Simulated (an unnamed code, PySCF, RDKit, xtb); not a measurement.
# C2H2BF: a search for the lowest isomer, part 2 of 3

Given the formula C2H2BF and nothing else, which arrangement of the atoms is the most stable in the gas at 298.15 K, and what are its properties?

xtb, the unnamed code and PySCF; isolated molecules. The steps go on from the part before.

## 5. Relaxing the best candidates

3 candidates are relaxed at B3LYP/6-31G* (chosen among the lowest in one piece). The first, c523:

Input file geometry.xyz:

```xyz
6
C2H2BF
C     -0.606524    -0.404152    -0.334311
C     -0.319343     0.888140    -0.008054
B      0.483127    -0.174547     0.645232
F      1.430559    -0.589823     1.461901
H     -1.299776    -0.910700    -0.974662
H     -0.683492     1.858903    -0.277185
```

Input file job.py:

```python
from pyscf import gto, dft
from pyscf.geomopt.geometric_solver import kernel as optimise

mol = gto.M(
    atom='geometry.xyz',
    basis='6-31g*',
    spin=0,
    max_memory=1860,
    verbose=3,
)

myscf = dft.RKS(mol, xc='b3lyp')
myscf = myscf.density_fit(auxbasis='def2-universal-jkfit')
myscf.grids.level = 4
myscf.conv_tol = 1e-10
myscf.max_cycle = 100
converged, mol_eq = optimise(myscf, maxsteps=100, convergence_set='GAU_TIGHT')
print('converged:', converged)
print(mol_eq.tostring())

myscf.reset(mol_eq)
mol = mol_eq
myscf.kernel()
if not myscf.converged:
    myscf = myscf.newton().run(myscf.mo_coeff, myscf.mo_occ)
e_final = myscf.e_tot
print('Final energy', e_final)
```

Run with:

```sh
$ OMP_NUM_THREADS=1 python job.py
```

Output:

```text
#|     Arguments passed to driver run_optimizer():      |#
convergence_set           GAU_TIGHT
maxiter                   100
----------------------------------------------------------
Custom engine selected.
Bonds will be generated from interatomic distances less than 1.20 times sum of covalent radii
18 internal coordinates being used (instead of 18 Cartesians)
Internal coordinate system (atoms numbered from 1):
Distance 1-2
Distance 1-3
Distance 1-5
Distance 2-3
Distance 2-6
Distance 3-4
Angle 2-1-5
Angle 3-1-5
Angle 1-2-6
Angle 3-2-6
Angle 1-3-4
Angle 2-3-4
Out-of-Plane 1-2-3-5
Out-of-Plane 2-1-3-6
Out-of-Plane 3-1-2-4
Dihedral 3-1-2-6
Dihedral 5-1-2-3
Dihedral 5-1-2-6
Dihedral 2-1-3-4
Dihedral 5-1-3-2
Dihedral 5-1-3-4
Dihedral 1-2-3-4
Dihedral 6-2-3-1
Dihedral 6-2-3-4
Translation-X 1-6
Translation-Y 1-6
Translation-Z 1-6
Rotation-A 1-6
Rotation-B 1-6
Rotation-C 1-6
> ===== Optimization Info: ====
> Job type: Energy minimization
> Maximum number of optimization cycles: 100
> Initial / maximum trust radius (Angstrom): 0.100 / 0.300
> Convergence Criteria:
> Will converge when all 5 criteria are reached:
>  |Delta-E| < 1.00e-06
>  RMS-Grad  < 1.00e-05
>  Max-Grad  < 1.50e-05
>  RMS-Disp  < 4.00e-05
>  Max-Disp  < 6.00e-05
> === End Optimization Info ===

Geometry optimization cycle 1
Cartesian coordinates (Angstrom)
 Atom        New coordinates             dX        dY        dZ
   C  -0.606524  -0.404152  -0.334311    0.000000  0.000000  0.000000
   C  -0.319343   0.888140  -0.008054    0.000000  0.000000  0.000000
   B   0.483127  -0.174547   0.645232    0.000000  0.000000  0.000000
   F   1.430559  -0.589823   1.461901   -0.000000  0.000000  0.000000
   H  -1.299776  -0.910700  -0.974662    0.000000  0.000000  0.000000
   H  -0.683492   1.858903  -0.277185    0.000000 -0.000000  0.000000

WARN: Mole.unit (angstrom) is changed to Bohr

converged SCF energy = -202.092066788716
--------------- DFRKS_Scanner gradients ---------------
         x                y                z
0 C    -0.0119233111    -0.0029020659    -0.0109676675
1 C    -0.0086880207     0.0120744810    -0.0069842789
2 B     0.0139397099    -0.0063408835     0.0121520434
3 F    -0.0036119252     0.0016751130    -0.0031443715
4 H     0.0067644932     0.0051001255     0.0063795244
5 H     0.0035114925    -0.0096021719     0.0025621663
----------------------------------------------
cycle 1: E = -202.092066789  dE = -202.092  norm(grad) = 0.0342408
Step    0 : Gradient = 1.398e-02/1.955e-02 (rms/max) Energy = -202.0920667887
Hessian Eigenvalues: 2.31789e-02 2.32021e-02 2.35001e-02 ... 3.70924e-01 4.92427e-01 6.24413e-01

Geometry optimization cycle 2
Cartesian coordinates (Angstrom)
 Atom        New coordinates             dX        dY        dZ
   C  -0.602053  -0.407686  -0.330379    0.004471 -0.003534  0.003932
   C  -0.314173   0.887429  -0.003567    0.005170 -0.000711  0.004487
   B   0.477677  -0.171974   0.640429   -0.005450  0.002573 -0.004803
   F   1.428132  -0.588986   1.459645   -0.002427  0.000837 -0.002256
   H  -1.303567  -0.924625  -0.978860   -0.003791 -0.013925 -0.004198
   H  -0.680984   1.873372  -0.274184    0.002508  0.014469  0.003001
converged SCF energy = -202.092596223294
--------------- DFRKS_Scanner gradients ---------------
         x                y                z
0 C    -0.0003392916    -0.0000443329    -0.0005120664
1 C    -0.0003145528     0.0004527248    -0.0002229541
2 B     0.0025141650    -0.0012465262     0.0022824242
3 F    -0.0015656781     0.0007505257    -0.0013770716
4 H    -0.0002669790    -0.0003798777    -0.0001577995
5 H    -0.0000351083     0.0004721260    -0.0000151574
----------------------------------------------
cycle 2: E = -202.092596223  dE = -0.000529435  norm(grad) = 0.00438099
Step    1 : Displace = 1.014e-02/1.504e-02 (rms/max) Trust = 1.000e-01 (=) Grad = 1.789e-03/3.617e-03 (rms/max) E (change) = -202.0925962233 (-5.294e-04) Quality = 1.018
Hessian Eigenvalues: 2.31778e-02 2.32006e-02 2.35000e-02 ... 3.91230e-01 4.95723e-01 6.13975e-01

Geometry optimization cycle 3
Cartesian coordinates (Angstrom)
 Atom        New coordinates             dX        dY        dZ
   C  -0.601787  -0.407620  -0.329993    0.000266  0.000066  0.000386
   C  -0.313940   0.887103  -0.003414    0.000233 -0.000326  0.000152
   B   0.477023  -0.171593   0.639760   -0.000655  0.000382 -0.000669
   F   1.428862  -0.589507   1.460101    0.000731 -0.000521  0.000456
   H  -1.303326  -0.923357  -0.978641    0.000242  0.001269  0.000219
   H  -0.681310   1.872197  -0.274555   -0.000326 -0.001176 -0.000371
converged SCF energy = -202.092604876438
--------------- DFRKS_Scanner gradients ---------------
         x                y                z
0 C     0.0001020545     0.0002578172    -0.0000648033
1 C    -0.0000631217    -0.0001852576    -0.0000498114
2 B     0.0004415307    -0.0002943914     0.0004812852
3 F    -0.0003966433     0.0002169866    -0.0003657755
4 H    -0.0001003755    -0.0001726565    -0.0000176196
5 H     0.0000089837     0.0001821868     0.0000141558
----------------------------------------------
cycle 3: E = -202.092604876  dE = -8.65314e-06  norm(grad) = 0.00102323
Step    2 : Displace = 9.745e-04/1.306e-03 (rms/max) Trust = 1.414e-01 (+) Grad = 4.177e-04/7.164e-04 (rms/max) E (change) = -202.0926048764 (-8.653e-06) Quality = 1.225
Hessian Eigenvalues: 2.30413e-02 2.31908e-02 2.34977e-02 ... 3.82313e-01 5.03759e-01 5.19559e-01

[... 9 lines left out ...]
converged SCF energy = -202.092605631832
[... 22 lines left out ...]
converged SCF energy = -202.092605704234
[... 22 lines left out ...]
converged SCF energy = -202.092605744953
[... 22 lines left out ...]
converged SCF energy = -202.092605751831
[... 22 lines left out ...]
converged SCF energy = -202.092605758158
[... 22 lines left out ...]
converged SCF energy = -202.092605757453
[... 22 lines left out ...]
converged SCF energy = -202.092605759738
[... 22 lines left out ...]
converged SCF energy = -202.092605760521
[... 14 lines left out ...]
Geometry optimization cycle 12
Cartesian coordinates (Angstrom)
 Atom        New coordinates             dX        dY        dZ
   C  -0.600540  -0.408713  -0.328530    0.000221 -0.000126  0.000086
   C  -0.311482   0.885862  -0.001899    0.000379 -0.000191  0.000204
   B   0.479815  -0.173413   0.639440    0.000407 -0.000341 -0.000074
   F   1.432726  -0.592902   1.458872    0.000542 -0.000486 -0.000275
   H  -1.302737  -0.922183  -0.977841    0.000065 -0.000032  0.000187
   H  -0.679320   1.870475  -0.273147    0.000434 -0.000129  0.000370
converged SCF energy = -202.09260576011
--------------- DFRKS_Scanner gradients ---------------
         x                y                z
0 C    -0.0000192532     0.0000111936     0.0000088514
1 C    -0.0000087644    -0.0000000480    -0.0000043720
2 B    -0.0000164054     0.0000054812    -0.0000313169
3 F     0.0000188470    -0.0000058101     0.0000262427
4 H     0.0000127232    -0.0000039335    -0.0000028762
5 H     0.0000048893    -0.0000016435     0.0000019488
----------------------------------------------
cycle 12: E = -202.09260576  dE = 4.11035e-10  norm(grad) = 5.69549e-05
Step   11 : Displace = 1.923e-05/2.403e-05 (rms/max) Trust = 1.935e-05 (-) Grad = 2.338e-05/3.493e-05 (rms/max) E (change) = -202.0926057601 (+4.110e-10) Quality = -0.040
Hessian Eigenvalues: 2.85213e-03 1.11082e-02 2.35271e-02 ... 3.90337e-01 4.99025e-01 8.23798e-01

Geometry optimization cycle 13
Cartesian coordinates (Angstrom)
 Atom        New coordinates             dX        dY        dZ
   C  -0.600535  -0.408716  -0.328527    0.000005 -0.000003  0.000003
   C  -0.311478   0.885860  -0.001894    0.000005 -0.000002  0.000005
   B   0.479821  -0.173414   0.639444    0.000006 -0.000001  0.000004
   F   1.432722  -0.592902   1.458863   -0.000004 -0.000000 -0.000008
   H  -1.302746  -0.922167  -0.977843   -0.000009  0.000015 -0.000002
   H  -0.679328   1.870469  -0.273150   -0.000008 -0.000006 -0.000002
converged SCF energy = -202.092605761681
--------------- DFRKS_Scanner gradients ---------------
         x                y                z
0 C    -0.0000179635     0.0000086071     0.0000093582
1 C    -0.0000069480    -0.0000002101    -0.0000026866
2 B    -0.0000061081     0.0000017638    -0.0000221713
3 F     0.0000086505    -0.0000015352     0.0000174667
4 H     0.0000108606    -0.0000035239    -0.0000042928
5 H     0.0000035446     0.0000001386     0.0000008071
----------------------------------------------
cycle 13: E = -202.092605762  dE = -1.57019e-09  norm(grad) = 4.02017e-05
Step   12 : Displace = 9.895e-06/1.388e-05 (rms/max) Trust = 9.617e-06 (-) Grad = 1.659e-05/2.298e-05 (rms/max) E (change) = -202.0926057617 (-1.570e-09) Quality = 1.432
Hessian Eigenvalues: 2.79675e-03 1.10642e-02 2.34733e-02 ... 3.87525e-01 4.99811e-01 5.23801e-01

Geometry optimization cycle 14
Cartesian coordinates (Angstrom)
 Atom        New coordinates             dX        dY        dZ
   C  -0.600528  -0.408720  -0.328522    0.000007 -0.000004  0.000005
   C  -0.311471   0.885857  -0.001887    0.000007 -0.000003  0.000007
   B   0.479831  -0.173414   0.639448    0.000010 -0.000001  0.000004
   F   1.432721  -0.592907   1.458852   -0.000001 -0.000006 -0.000011
   H  -1.302759  -0.922144  -0.977844   -0.000012  0.000023 -0.000001
   H  -0.679338   1.870459  -0.273153   -0.000011 -0.000010 -0.000003
converged SCF energy = -202.092605762925
--------------- DFRKS_Scanner gradients ---------------
         x                y                z
0 C    -0.0000155060     0.0000066932     0.0000107873
1 C    -0.0000051535    -0.0000008413    -0.0000010560
2 B     0.0000031250    -0.0000002123    -0.0000138510
3 F    -0.0000010445     0.0000021045     0.0000090659
4 H     0.0000083352    -0.0000031618    -0.0000061737
5 H     0.0000022779     0.0000006595    -0.0000002844
----------------------------------------------
cycle 14: E = -202.092605763  dE = -1.24436e-09  norm(grad) = 2.90284e-05
Step   13 : Displace = 1.382e-05/2.028e-05 (rms/max) Trust = 1.360e-05 (+) Grad = 1.208e-05/2.121e-05 (rms/max) E (change) = -202.0926057629 (-1.244e-09) Quality = 1.148
Hessian Eigenvalues: 2.79453e-03 1.10307e-02 2.34816e-02 ... 3.85463e-01 5.00529e-01 5.13948e-01

Geometry optimization cycle 15
Cartesian coordinates (Angstrom)
 Atom        New coordinates             dX        dY        dZ
   C  -0.600517  -0.408724  -0.328520    0.000011 -0.000004  0.000002
   C  -0.311459   0.885853  -0.001877    0.000012 -0.000004  0.000010
   B   0.479847  -0.173421   0.639447    0.000016 -0.000007 -0.000001
   F   1.432734  -0.592928   1.458834    0.000014 -0.000020 -0.000018
   H  -1.302783  -0.922104  -0.977841   -0.000024  0.000040  0.000003
   H  -0.679354   1.870445  -0.273149   -0.000016 -0.000014  0.000004
converged SCF energy = -202.092605763869
--------------- DFRKS_Scanner gradients ---------------
         x                y                z
0 C    -0.0000130448     0.0000024060     0.0000104698
1 C    -0.0000036708     0.0000000414     0.0000005314
2 B     0.0000076769    -0.0000010470    -0.0000087951
3 F    -0.0000057523     0.0000036159     0.0000047929
4 H     0.0000062971    -0.0000010001    -0.0000067010
5 H     0.0000005246     0.0000012302    -0.0000017978
----------------------------------------------
cycle 15: E = -202.092605764  dE = -9.43714e-10  norm(grad) = 2.44219e-05
Step   14 : Displace = 2.035e-05/3.256e-05 (rms/max) Trust = 1.923e-05 (+) Grad = 1.017e-05/1.821e-05 (rms/max) E (change) = -202.0926057639 (-9.437e-10) Quality = 0.942
Hessian Eigenvalues: 2.89268e-03 1.06213e-02 2.32465e-02 ... 3.85894e-01 5.00405e-01 5.49700e-01

Geometry optimization cycle 16
Cartesian coordinates (Angstrom)
 Atom        New coordinates             dX        dY        dZ
   C  -0.600486  -0.408724  -0.328546    0.000030  0.000001 -0.000026
   C  -0.311424   0.885845  -0.001859    0.000035 -0.000009  0.000018
   B   0.479876  -0.173454   0.639429    0.000029 -0.000033 -0.000018
   F   1.432781  -0.592984   1.458783    0.000046 -0.000056 -0.000051
   H  -1.302838  -0.922055  -0.977813   -0.000055  0.000049  0.000028
   H  -0.679354   1.870432  -0.273100   -0.000000 -0.000013  0.000049
converged SCF energy = -202.09260576556
--------------- DFRKS_Scanner gradients ---------------
         x                y                z
0 C    -0.0000060354    -0.0000001823     0.0000044317
1 C    -0.0000020919     0.0000018444     0.0000033547
2 B     0.0000035699    -0.0000011048    -0.0000058328
3 F    -0.0000049827     0.0000040085     0.0000038931
4 H     0.0000022459     0.0000003579    -0.0000041981
5 H    -0.0000006809     0.0000003364    -0.0000031220
----------------------------------------------
cycle 16: E = -202.092605766  dE = -1.69098e-09  norm(grad) = 1.45701e-05
Step   15 : Displace = 2.807e-05/4.441e-05 (rms/max) Trust = 2.720e-05 (+) Grad = 5.864e-06/8.824e-06 (rms/max) E (change) = -202.0926057656 (-1.691e-09) Quality = 0.860
Hessian Eigenvalues: 2.89268e-03 1.06213e-02 2.32465e-02 ... 3.85894e-01 5.00405e-01 5.49700e-01
Converged! =D

converged: True
C          -0.60048649       -0.40872366       -0.32854604
C          -0.31142395        0.88584463       -0.00185945
B           0.47987560       -0.17345405        0.63942887
F           1.43278051       -0.59298407        1.45878326
H          -1.30283798       -0.92205521       -0.97781285
H          -0.67935417        1.87043202       -0.27309993
converged SCF energy = -202.09260576556
Final energy -202.09260576555954
```

Energy change by step (eV): 0.0000, -0.0144, -0.0146, -0.0147, -0.0147, -0.0147, -0.0147, -0.0147, -0.0147, -0.0147, -0.0147, -0.0147, -0.0147, -0.0147, -0.0147, -0.0147.

After the run. Bond lengths: C1–C2 1.366 Å, C1–B3 1.470 Å, C2–B3 1.470 Å, B3–F4 1.325 Å, C1–H5 1.086 Å, C2–H6 1.086 Å. Angles: C1–C2–B3 62.3°, C2–C1–B3 62.3°, C1–B3–C2 55.4°, C1–B3–F4 152.3°, C2–B3–F4 152.3°, C1–C2–H6 136.7°, B3–C2–H6 161.0°, C2–C1–H5 136.7°, B3–C1–H5 161.0°.

## 6. Ranking at B3LYP/6-31G*

```csv
label,spin,r2SCAN-D4/def2-SVP (kcal/mol),"B3LYP/6-31G*, relaxed (kcal/mol)"
c523,singlet,0.0,0.0
c758a,singlet,7.7,1.9
c896,singlet,29.7,26.9
```

c523: Bond lengths: C1–C2 1.366 Å, C1–B3 1.470 Å, C2–B3 1.470 Å, B3–F4 1.325 Å, C1–H5 1.086 Å, C2–H6 1.086 Å. Angles: C1–C2–B3 62.3°, C2–C1–B3 62.3°, C1–B3–C2 55.4°, C1–B3–F4 152.3°, C2–B3–F4 152.3°, C1–C2–H6 136.7°, B3–C2–H6 161.0°, C2–C1–H5 136.7°, B3–C1–H5 161.0°.

c758a: Bond lengths: C1–C2 1.215 Å, C1–B3 1.520 Å, B3–F4 1.329 Å, B3–H5 1.194 Å, C2–H6 1.068 Å. Angles: C2–C1–B3 177.4°, C1–B3–F4 119.9°, C1–C2–H6 179.3°, C1–B3–H5 122.3°, F4–B3–H5 117.8°.

c896: Bond lengths: C1–C2 1.322 Å, C1–B3 1.354 Å, B3–F4 1.298 Å, C2–H5 1.095 Å, C2–H6 1.095 Å. Angles: C2–C1–B3 180.0°, C1–B3–F4 180.0°, C1–C2–H5 122.8°, C1–C2–H6 122.8°, H5–C2–H6 114.4°.

## 7. Vibrations and thermal terms

The lowest few in one piece go on as finalists. Harmonic vibrations at B3LYP/6-31G* test each finalist and give the zero-point energy and the thermal terms. The first, c523:

Input file input.yaml:

```yaml
crystal:
  periodic: [false, false, false]
  atoms:
    - {symbol: C, position_ang: [-0.600486, -0.408724, -0.328546]}
    - {symbol: C, position_ang: [-0.311424, 0.885845, -0.001859]}
    - {symbol: B, position_ang: [0.479876, -0.173454, 0.639429]}
    - {symbol: F, position_ang: [1.432781, -0.592984, 1.458783]}
    - {symbol: H, position_ang: [-1.302838, -0.922055, -0.977813]}
    - {symbol: H, position_ang: [-0.679354, 1.870432, -0.273100]}
basis:
  gaussian:
    orbitals: 6-31G_st_-spherical.json
hamiltonian:
  xc: {name: B3LYP}
scf:
  lower_state_search: off
phonons: {}
```

The basis set 6-31G* is read from a file made from the Basis Set Exchange's data (not shown).

Run with:

```sh
$ dft run input.yaml --threads 1 --pin off --max-ram 2610MiB --events-out events.jsonl --progress --plain --runs-dir runs
```

Output (excerpt; [...] marks lines left out):

```text
Warning: RAYON_NUM_THREADS=1 ignored (pool sized by the plan → 1); use --threads N
Functional definition: B3LYP
  name "B3LYP"
[...]
686 factors; integrals over basis functions are off by at most 3.2e-4 eV
[...]
mean field -5499.21873836 eV, -202.0925611304 hartree, gradient 6.5e-6 eV, S^2 0.000000; 0 other end points of the search recorded, 0 dependent functions left out
[...]
Atom 4 at    -1.302838    -0.922055    -0.977813 Å, force    -0.000524     0.000096    -0.000138 eV/Å
Atom 5 at    -0.679354     1.870432    -0.273100 Å, force    -0.000357     0.000221    -0.000168 eV/Å
Dipole moment:    -0.262113     0.115406    -0.225419 e Å
Vibrations: 408.52 432.00 773.67 784.27 931.44 948.62 1042.15 1246.37 1430.44 1696.53 3210.99 3232.70 cm⁻¹, zero-point energy 1.000411 eV
Checks for a lower state left out: stability, starts, cluster_reference, orbital_swaps, neighbouring_geometries, increment
```

It took 42 s on 1 thread of Arm Neoverse V1, shared host.

## 8. Zero-point energy and free-energy terms

At 298.15 K and 1 atm, ideal gas, rigid rotor and harmonic oscillator:

```csv
label,SMILES,spin,point group,lowest mode (cm⁻¹),zero-point (kcal/mol),G − E (kcal/mol)
c523,FB1C=C1,singlet,C2v,409,23.1,7.4
c758a,C#CBF,singlet,Cs,201,21.5,5.0
c896,C=C=BF,singlet,C2v,184,22.1,6.1
```

## 9. The final energy

Each finalist gets a single point at CCSD(T)/def2-TZVPP.

c523, CCSD(T)/def2-TZVPP:

Changes to input.yaml since step 7:

```diff
@@ -11,7 +11,5 @@
   gaussian:
-    orbitals: 6-31G_st_-spherical.json
-hamiltonian:
-  xc: {name: B3LYP}
-scf:
-  lower_state_search: off
-phonons: {}
+    orbitals: def2-TZVPP
+correlation:
+  method: ccsd_t
+  frozen_orbitals: {C: 1, F: 1, B: 1, H: 0}
```

Run with:

```sh
$ dft run input.yaml --threads 1 --pin off --max-ram 2610MiB --events-out events.jsonl --progress --plain --runs-dir runs
```

Output (excerpt; [...] marks lines left out):

```text
Warning: RAYON_NUM_THREADS=1 ignored (pool sized by the plan → 1); use --threads N
Functional definition: HF
  name "HF"
[...]
934 factors; integrals over basis functions are off by at most 9.6e-4 eV
[...]
mean field -5472.28112175 eV, -201.1026219791 hartree, gradient 1.9e-6 eV, S^2 0.000000; 0 other end points of the search recorded, 0 dependent functions left out
4 core orbitals not correlated: weight in the atoms' cores, before any rotation towards them, 1.000 or more for the frozen orbitals, at most 0.000 for the correlated occupied ones
reference -5472.28112175 eV, -201.1026219791 hartree; 10, 10 occupied and 138, 138 virtual orbitals, 934 factors
second order -17.41103683 eV of doubles, -0.00000000 eV of singles
cycle   1  -17.39296829 eV  change    1.8e-2 eV  update   8.6e-2
[...]
cycle   9  -17.85450145 eV  change   -1.3e-5 eV  update   1.5e-5
perturbative correction -0.74403497 eV, -0.0273427808 hartree
Total energy: -5490.87965817 eV, -201.7861055858 hartree
```

Run time: 32 s. Hardware: 1 thread of Arm Neoverse V1, shared host; peak memory 1.1 GiB.

[end of part 2 of 3]
